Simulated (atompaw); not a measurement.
# H: generating and testing a PAW (atompaw) potential

Do these settings give a usable potential? It is generated, then checked for scattering, ghosts and hardness.

The numbers are computed with atompaw 4.2.0.5 (PBE, scalar-relativistic, spin-unpolarised reference atom).

### 1 Starting point

The settings as typed:

```
element                 : hydrogen (H, Z = 1)
type                    : PAW
frozen core             : none
valence charge          : 1
reference configuration : 1s1
partial waves           : 1s (bound): rc 1.45 bohr; 1s channel at 0.45 Ry: rc 1.45 bohr; 2p channel at -0.05 Ry: rc 1.45 bohr
local potential         : bessel scheme, radius 1.25 bohr
core correction         : not asked for
augmentation charge     : besselshape compensation charge, radius 1.10 bohr; PAW radius 1.45 bohr; waves and projectors: custom polynom2 7 10 vanderbiltortho
```

The outer shells as boxes (Hund's rule for the drawing; the calculation is spin-unpolarised):

```
1s [↑ ]
```

### 2 The generation run

H.input

```
H 1
GGA-PBE scalarrelativistic loggrid 1500 logderivrange -2 5 176
1 0 0 0 0 0
1 0 1
0 0 0
v
1
1.45 1.10 1.25 0.96
y
0.45
n
y
-0.05
n
custom polynom2 7 10 vanderbiltortho besselshape
bessel
1.45
1.45
1.45
PWSCFOUT
UPFDX 0.0125d0 UPFXMIN -7.d0 UPFZMESH 1.d0
END
```

Started as:

```bash
$ atompaw < H.input > H.log
```

What the program wrote to the file H (summary file):

```text
 Completed calculations for H (AE)

 Exchange-correlation type: GGA, Perdew-Burke-Ernzerhof

 Radial integration grid is logarithmic 
 r0 =   6.3033849E-03 h =   6.3033849E-03   n =      1500 rmax =   8.0000000E+01

 Scalar relativistic calculation

 AEatom converged in  19 iterations
   nz     =   1.00
   delta  =       3.489477970278E-18

 All Electron Orbital energies:         
  n  l      occupancy      energy
  1  0      1.0000000E+00 -4.7720390E-01

 Total energy
   Total                    :       -0.91786924245381

 ---
 Completed calculations for H (SC)

 Exchange-correlation type: GGA, Perdew-Burke-Ernzerhof

 Radial integration grid is logarithmic 
 r0 =   6.3033849E-03 h =   6.3033849E-03   n =      1500 rmax =   8.0000000E+01

 Scalar relativistic calculation

 SCatom converged in   1 iterations
   nz     =   1.00
   delta  =       3.609819067908E-20

 Valence Electron Orbital energies:         
  n  l      occupancy      energy
   1  0      1.0000000E+00 -4.7720390E-01

 Total energy
   Total                    :       -0.91786924245381
   Valence                  :       -0.91786924245381

 PAW parameters: 
       lmax =            1
         rc =    1.4460026204955339     
        irc =          864
   rc_shape =    1.0942396291155736     
    rc_vloc =    1.2500015102881010     
    rc_core =   0.95778975072180073     
   Vloc: truncated form - Vps(r)=A.sin(qr)/r for r<rc
   Projector type: improved polynomial pseudization + Vanderbilt ortho.
   Bessel compensation charge shape zeroed at   1.0942E+00

 Number of basis functions     3
 No.   n  nodes  l      Energy         Cp coeff         Occ
  1    1    0    0   -0.4772039E+00  0.1415610E+04  0.1000000E+01
  2  999    1    0    0.4500000E+00  0.1679304E+03  0.0000000E+00
  3  999    0    1   -0.5000000E-01 -0.2702708E+02  0.0000000E+00

 Eigenvalues of overlap operator (in the basis of projectors):
    1        3.89994778E-01
    2        5.78960137E+00
    3        2.60313617E+02

 Orbital leakage outside PAW augmentation regions
   orb  is_core?  %out_of_sphere
   1 0    F          49.39

 Summary of PAW energies
   Total valence energy     :     -0.91787222491338
   Smooth energy            :      1.06903199341922
   One center               :     -1.98690421833259
   Smooth kinetic           :      0.68777469162062
   Vloc energy              :      0.15878613569222
   Smooth exch-corr         :     -0.43738649996820
   One-center xc            :     -0.06534328903891
```

Run time: 0.2 s. Hardware: 1 thread of Intel Xeon 6975P-C, shared host.

Partial waves on a coarse radial grid (AE all-electron, PS pseudo):

```csv
r (bohr),1s AE,1s PS
0.056,0.1016,0.0621
0.112,0.1920,0.1236
0.167,0.2706,0.1828
0.223,0.3413,0.2413
0.279,0.4033,0.2974
0.335,0.4574,0.3507
0.390,0.5036,0.4000
0.446,0.5441,0.4466
0.502,0.5788,0.4893
0.558,0.6081,0.5280
0.613,0.6322,0.5620
0.669,0.6524,0.5923
0.725,0.6686,0.6184
0.781,0.6814,0.6403
0.837,0.6909,0.6582
0.892,0.6975,0.6719
0.948,0.7016,0.6824
1.004,0.7035,0.6895
1.060,0.7034,0.6937
1.115,0.7014,0.6951
1.171,0.6978,0.6941
1.227,0.6928,0.6909
1.283,0.6865,0.6858
1.338,0.6792,0.6791
1.394,0.6709,0.6709
1.450,0.6617,0.6617
```

### 3 Scattering by logarithmic derivatives

Taken from the files of the generation run. The phase is arctan(r·u′/u) with u = r·R, unwrapped, with energies in Ry. A pole is an energy at which the radial function vanishes at the test radius. The pseudo phase is shifted by a multiple of π to meet the all-electron one at the reference energy. Levels narrower than the energy grid can be missing from the poles. The last column is the largest difference on the grid between −1 and +1 Ry.

| channel | radius (bohr) | reference (Ry) | poles AE | poles PS | window around the reference with phases within 0.05 rad (Ry) | largest difference near zero (rad) |
| --- | --- | --- | --- | --- | --- | --- |
| s | 1.45 | -0.48 | 1.64 | 1.64 | the whole range | 0.000 |
| p | 1.45 | -0.05 | none | none | the whole range | 0.000 |

Phases (rad) along the scan:

```csv
E (Ry),p AE,p PS,s AE,s PS
-2.00,1.167,1.167,0.909,0.909
-1.52,1.135,1.135,0.728,0.728
-1.04,1.095,1.095,0.384,0.384
-0.56,1.045,1.045,-0.234,-0.234
-0.08,0.979,0.979,-0.859,-0.859
0.40,0.890,0.890,-1.214,-1.214
0.88,0.764,0.764,-1.403,-1.403
1.36,0.579,0.580,-1.520,-1.520
1.84,0.306,0.309,-1.602,-1.602
2.32,-0.064,-0.057,-1.666,-1.666
2.80,-0.462,-0.452,-1.723,-1.722
3.28,-0.787,-0.777,-1.776,-1.776
3.76,-1.014,-1.004,-1.832,-1.831
4.24,-1.168,-1.159,-1.895,-1.892
4.72,-1.276,-1.267,-1.970,-1.966
```

### 4 Cutoff and ghost test in a Bessel basis

A separate test, outside the generator: the pseudo-atom's Hamiltonian at the reference potential is diagonalised in spherical Bessel functions j_l(qr) that vanish at 20 bohr, with q² up to the cutoff.

All-electron valence levels (Ry): 1s -0.4772. The lowest levels of each channel (Ry) by cutoff; the last column sums, over occupied levels, occupation times the distance from the level at 400 Ry. A positive value at high cutoff is not a bound level.

```csv
cutoff (Ry),s #1,p #1,d #1,f #1,Σ f·Δε (mRy)
8,-0.4648,0.0293,0.0770,0.1190,12.4
10,-0.4716,0.0293,0.0770,0.1190,5.6
12,-0.4750,0.0293,0.0770,0.1190,2.2
15,-0.4764,0.0293,0.0770,0.1190,0.8
18,-0.4771,0.0293,0.0770,0.1190,0.1
21,-0.4772,0.0293,0.0770,0.1190,0.0
400,-0.4772,0.0293,0.0770,0.1190,0.0
```

The sum stays within 10 mRy from 10 Ry and within 1 mRy from 15 Ry. The sum leaves out empty levels, which can need more. Ghost test: no level below the all-electron spectrum of its channel (s, p, d, f tested).

### 5 Results

| quantity | value |
| --- | --- |
| cutoffs for 10 and 1 mRy, occupied levels | 10 Ry and 15 Ry |
| bound ghosts | none found |
| largest phase difference near zero energy, channels read | 0.000 rad |
| lowest eigenvalue of the overlap (Bessel basis) | 0.983 (s) |
| share of valence orbitals outside the PAW sphere | 1s 49 % |
| UPF file | written |

In words: The potential is soft on the atom: the looser tolerance needs 10 Ry. The Bessel-basis test finds no level below the valence levels. Near zero energy the phases of the channels with partial waves agree within 0.001 rad. These are tests on the free atom; a crystal test is still owed.
